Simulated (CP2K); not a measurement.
# BNH3ClO (SMILES NB(O)Cl) at B97-2/3-21G (ngrids 5), part 2 of 2

CP2K 2026.2. The steps go on from the part before.

### 3 The distorted shape, same level

molecule.xyz

```xyz
7

N     -0.522040     0.982472     0.014001
B      0.058129    -0.314107    -0.079806
O      1.094371    -0.630178     0.748319
Cl    -0.572291    -1.454200    -1.247519
H     -1.278908     1.247056    -0.589180
H     -0.168332     1.671727     0.617443
H      1.405850    -1.525129     0.583823
```

mol.inp

```
&GLOBAL
   PROJECT_NAME mol
   RUN_TYPE ENERGY_FORCE
   PRINT_LEVEL MEDIUM
&END
&FORCE_EVAL
   METHOD QS
   &DFT
      BASIS_SET_FILE_NAME ./3_21g.basis
      POTENTIAL_FILE_NAME POTENTIAL
      CHARGE 0
      MULTIPLICITY 1
      # Quickstep
      &QS
         METHOD GAPW
         EPS_DEFAULT 1.0E-10
      &END
      &MGRID
         CUTOFF 320
         REL_CUTOFF 50
         NGRIDS 5
      &END
      # no periodic images
      &POISSON
         PERIODIC NONE
         POISSON_SOLVER MULTIPOLE
      &END
      &SCF
         SCF_GUESS ATOMIC
         EPS_SCF 1.0E-07
         MAX_SCF 100
         ADDED_MOS 5
         &DIAGONALIZATION
            ALGORITHM STANDARD
         &END
         &MIXING
            METHOD DIRECT_P_MIXING
            ALPHA 0.4
         &END
      &END
      # functional
      &XC
         &XC_FUNCTIONAL
            &HYB_GGA_XC_B97_2
            &END
         &END
         # exact exchange
         &HF
            FRACTION 0.21
            &SCREENING
               EPS_SCHWARZ 1.0E-09
               SCREEN_ON_INITIAL_P F
            &END
            &INTERACTION_POTENTIAL
               POTENTIAL_TYPE COULOMB
            &END
            &MEMORY
               MAX_MEMORY 1050
            &END
         &END
      &END
      # extra output
      &PRINT
         &MOMENTS
            PERIODIC F
            REFERENCE COM
            MAX_MOMENT 1
         &END
         &MO ON
            ENERGIES T
            OCCUPATION_NUMBERS T
            NDIGITS 6
            &EACH
               QS_SCF 0
            &END
            ADD_LAST NUMERIC
         &END
         &HIRSHFELD OFF
         &END
      &END
   &END
   &SUBSYS
      # vacuum box
      &CELL
         ABC [angstrom] 9.7 10.2 9
         PERIODIC NONE
      &END
      &TOPOLOGY
         COORD_FILE_NAME molecule.xyz
         COORD_FILE_FORMAT XYZ
         &CENTER_COORDINATES
         &END
      &END
      &KIND N
         BASIS_SET 3-21G
         POTENTIAL ALL
      &END
      &KIND B
         BASIS_SET 3-21G
         POTENTIAL ALL
      &END
      &KIND O
         BASIS_SET 3-21G
         POTENTIAL ALL
      &END
      &KIND Cl
         BASIS_SET 3-21G
         POTENTIAL ALL
      &END
      &KIND H
         BASIS_SET 3-21G
         POTENTIAL ALL
      &END
   &END
   &PRINT
      &FORCES ON
      &END
   &END
&END
```

Launch:

```console
$ OMP_NUM_THREADS=1 cp2k.psmp -i mol.inp > mol.out 2>&1
```

The program printed:

```text
CP2K| version string:                                       CP2K version 2026.2
 CP2K| Input file name                                                   mol.inp

 GLOBAL| Basis set file name                                       ./3_21g.basis
 GLOBAL| Potential file name                                           POTENTIAL
 GLOBAL| Coordinate file name                                       molecule.xyz
 GLOBAL| Method name                                                        CP2K
 GLOBAL| Project name                                                        mol
 GLOBAL| Run type                                                   ENERGY_FORCE
 GLOBAL| FFT library                                                       FFTW3
 GLOBAL| Diagonalization library                                       ScaLAPACK
 GLOBAL| Global print level                                               MEDIUM
 GLOBAL| Total number of message passing processes                             1
 GLOBAL| Number of threads for this process                                    1
 GLOBAL| CPU model name                                                  UNKNOWN

 CELL| Volume [angstrom^3]:                                           890.460000
 CELL| Vector a [angstrom]:       9.700     0.000     0.000   |a| =     9.700000
 CELL| Vector b [angstrom]:       0.000    10.200     0.000   |b| =    10.200000
 CELL| Vector c [angstrom]:       0.000     0.000     9.000   |c| =     9.000000
 CELL| Angle (b,c), alpha [degree]:                                    90.000000
 CELL| Angle (a,c), beta  [degree]:                                    90.000000
 CELL| Angle (a,b), gamma [degree]:                                    90.000000
 CELL| Numerically orthorhombic:                                             YES
 CELL| Periodicity                                                          NONE

 GENERATE|  Preliminary Number of Bonds generated:                             0
 GENERATE|  Achieved consistency in connectivity generation.

 PW_GRID| Information for grid number                                          1
 PW_GRID| Cutoff [a.u.]                                                     30.6
 PW_GRID| spherical cutoff:                                                   NO
 PW_GRID|   Bounds   1              0      49                Points:          50
 PW_GRID|   Bounds   2              0      49                Points:          50
 PW_GRID|   Bounds   3              0      49                Points:          50
 PW_GRID| Volume element (a.u.^3)  0.4807E-01     Volume (a.u.^3)      6009.1220
 PW_GRID| Grid span                                                    HALFSPACE

 DFT| Spin restricted Kohn-Sham (RKS) calculation                            RKS
 DFT| Multiplicity                                                             1
 DFT| Number of spin states                                                    1
 DFT| Charge                                                                   0
 DFT| Self-interaction correction (SIC)                                       NO
 DFT| Cutoffs: density                                              1.000000E-10
 DFT|          gradient                                             1.000000E-10
 DFT|          tau                                                  1.000000E-10
 DFT|          cutoff_smoothing_range                               0.000000E+00
 DFT| XC density smoothing                                                  NONE
 DFT| XC derivatives                                                          PW

 FUNCTIONAL| HYB_GGA_XC_B97_2:
 FUNCTIONAL| {scale=1.000, spin-unpolarized}

[... 272 lines left out ...]
  Step     Update method      Time    Convergence         Total energy    Change
[... 1 line left out ...]
  Decoupling Energy:                                               0.0000567926
[... 2 lines left out ...]
  Decoupling Energy:                                               0.0000430895
[... 1 line left out ...]
  Decoupling Energy:                                               0.0000183889
[... 1 line left out ...]
  Decoupling Energy:                                               0.0000155392
[... 1 line left out ...]
  Decoupling Energy:                                               0.0000172436
[... 1 line left out ...]
  Decoupling Energy:                                               0.0000192828
[... 1 line left out ...]
  Decoupling Energy:                                               0.0000208391
[... 1 line left out ...]
  Decoupling Energy:                                               0.0000236238
[... 1 line left out ...]
  Decoupling Energy:                                               0.0000236378
[... 1 line left out ...]
  Decoupling Energy:                                               0.0000236389
[... 1 line left out ...]
  Decoupling Energy:                                               0.0000236352
[... 1 line left out ...]
  Decoupling Energy:                                               0.0000236358
[... 1 line left out ...]
  Decoupling Energy:                                               0.0000236357
[... 1 line left out ...]
  Decoupling Energy:                                               0.0000236357
[... 2 lines left out ...]
  *** SCF run converged in    14 steps ***

  Electronic density on regular grids:        -28.8614659973       11.1385340027
  Core density on regular grids:                2.9999999998      -37.0000000002
  Hard and soft densities (Lebedev):          -46.1610500611      -35.0224878334
  Total Rho_soft + Rho1_hard - Rho1_soft      -40.0000282250
  Total charge density (r-space):             -37.0000282252
  Total Rho_soft + Rho0_soft (g-space):        -0.0000289754

  Overlap energy of the core charge distribution:               0.00000869738026
  Self energy of the core charge distribution:               -340.03588305317749
  Core Hamiltonian energy:                                   -281.02557693992992
  Hartree energy:                                              99.16593416885264
  Exchange-correlation energy:                                -13.73194846505304
  Hartree-Fock Exchange energy:                                -9.95433077459177

  GAPW| Exc from hard and soft atomic rho1:                   -25.27670931786201
  GAPW| local Eh = 1 center integrals:                        -43.01819054223284

  Total energy:                                              -613.87669622661406

 MO| EIGENVALUES AND OCCUPATION NUMBERS
 MO|
 MO|  Index      Eigenvalue [a.u.]        Eigenvalue [eV]             Occupation
 MO|      1            -100.816962           -2743.369057               2.000000
 MO|      2             -19.075593            -519.073292               2.000000
 MO|      3             -14.256638            -387.942836               2.000000
[... 21 lines of this table left out ...]
 MO|     25               0.202463               5.509307               0.000000
 MO| Sum:                                                              40.000000
 MO| E(Fermi):           -0.266399 a.u.         -7.249095 eV
 MO| Band gap:            0.342948 a.u.          9.332097 eV

 !-----------------------------------------------------------------------------!
                     Mulliken Population Analysis

 #  Atom  Element  Kind  Atomic population                           Net charge
       1     N        1          7.834640                             -0.834640
       2     B        2          4.376839                              0.623161
       3     O        3          8.577189                             -0.577189
       4     Cl       4         17.253818                             -0.253818
       5     H        5          0.677454                              0.322546
       6     H        5          0.670382                              0.329618
       7     H        5          0.609678                              0.390322
 # Total charge                             40.000000                  0.000000

 !-----------------------------------------------------------------------------!

 ELECTRIC/MAGNETIC MOMENTS
  Reference Point [Bohr]              8.81869472      8.31063526      8.20554446
  Charges
    Electronic=    -40.00000000    Core=    40.00000000    Total=     0.00000000
  Dipoles are based on the traditional operator.
  Dipole moment [Debye]
    X=  0.2575546E+00 Y=  0.1180337E+01 Z=  0.6265554E+00  Total=      1.3609193
  Decoupling Energy:                                               0.0000236357

 ENERGY| Total FORCE_EVAL ( QS ) energy [hartree]           -613.876696226617014

 FORCES| Atomic forces [hartree/bohr]
 FORCES|   Atom     x               y               z               |f|
 FORCES|      1 -1.50402468E-03 -3.93776555E-02 -2.15307677E-02   4.49047414E-02
 FORCES|      2 -9.21084245E-03  5.10976757E-02  1.74233049E-02   5.47666288E-02
 FORCES|      3  4.45433367E-03  6.47088643E-03  7.15372556E-03   1.06249352E-02
[... 4 lines of this table left out ...]
 FORCES| Sum     1.88862951E-04 -7.27067078E-05  3.12792222E-04
 FORCES| Total atomic force                                       3.72551277E-04

 MEMORY| Estimated peak process memory [MiB]                                 654

 -------------------------------------------------------------------------------
 ----                             MULTIGRID INFO                            ----
 -------------------------------------------------------------------------------
 count for grid        1:           8585          cutoff [a.u.]          160.00
 count for grid        2:           1307          cutoff [a.u.]           53.33
 count for grid        3:            664          cutoff [a.u.]           17.78
 count for grid        4:             25          cutoff [a.u.]            5.93
 count for grid        5:              0          cutoff [a.u.]            1.98
 total gridlevel count  :          10581

 -------------------------------------------------------------------------------
 -                                                                             -
 -                                T I M I N G                                  -
 -                                                                             -
 -------------------------------------------------------------------------------
 SUBROUTINE                       CALLS  ASD         SELF TIME        TOTAL TIME
                                MAXIMUM       AVERAGE  MAXIMUM  AVERAGE  MAXIMUM
 CP2K                                 1  1.0    0.015    0.015   11.818   11.818
 qs_forces                            1  2.0    0.000    0.000   11.501   11.501
 rebuild_ks_matrix                   15  6.8    0.000    0.000   10.208   10.208
 qs_ks_build_kohn_sham_matrix        15  7.8    0.002    0.002   10.208   10.208
 qs_energies                          1  3.0    0.000    0.000   10.203   10.203
 scf_env_do_scf                       1  4.0    0.000    0.000   10.022   10.022
 scf_env_do_scf_inner_loop           14  5.0    0.001    0.001   10.021   10.021
 qs_ks_update_qs_env                 14  6.0    0.000    0.000    8.913    8.913
 qs_vxc_create                       15  8.8    0.000    0.000    6.053    6.053
 xc_vxc_pw_create                    15  9.8    0.095    0.095    6.053    6.053
 fft_wrap_pw1pw2                    301 11.1    0.004    0.004    5.619    5.619
 fft_wrap_pw1pw2_160                181 12.6    0.061    0.061    5.452    5.452
 xc_rho_set_and_dset_create          15 10.8    0.062    0.062    3.689    3.689
 fft3d_s                            302 13.1    3.252    3.252    3.260    3.260
 xc_pw_derive                        90 11.8    0.001    0.001    3.037    3.037
 -------------------------------------------------------------------------------

 -------------------------------------------------------------------------------
```

Run time: 12 s. Hardware: 1 thread of Arm Neoverse V2, shared host; peak memory 0.64 GiB.

### 4 What came out

This closing draws on all 2 parts.

At B97-2/3-21G (ngrids 5):

| quantity | value |
| --- | --- |
| first shape: total energy | -613.88032 Eh |
| first shape: dipole moment | 1.74 D |
| first shape: HOMO energy | -7.42 eV |
| first shape: LUMO energy | 2.18 eV |
| first shape: HOMO–LUMO gap | 9.60 eV |
| first shape: largest force on an atom | 1.361 eV/Å |
| distorted shape: total energy | -613.87670 Eh |
| distorted shape: dipole moment | 1.36 D |
| distorted shape: HOMO energy | -7.25 eV |
| distorted shape: LUMO energy | 2.08 eV |
| distorted shape: HOMO–LUMO gap | 9.33 eV |
| distorted shape: largest force on an atom | 2.816 eV/Å |
| energy change with the atoms displaced | 0.099 eV |

In words: With the atoms displaced the energy rises by 0.10 eV (9.5 kJ/mol). The first shape isn't relaxed at this level, so the change isn't measured from a minimum. The largest force (first shape) is 1.36 eV/Å: the shape isn't a stationary point for this species at this level.
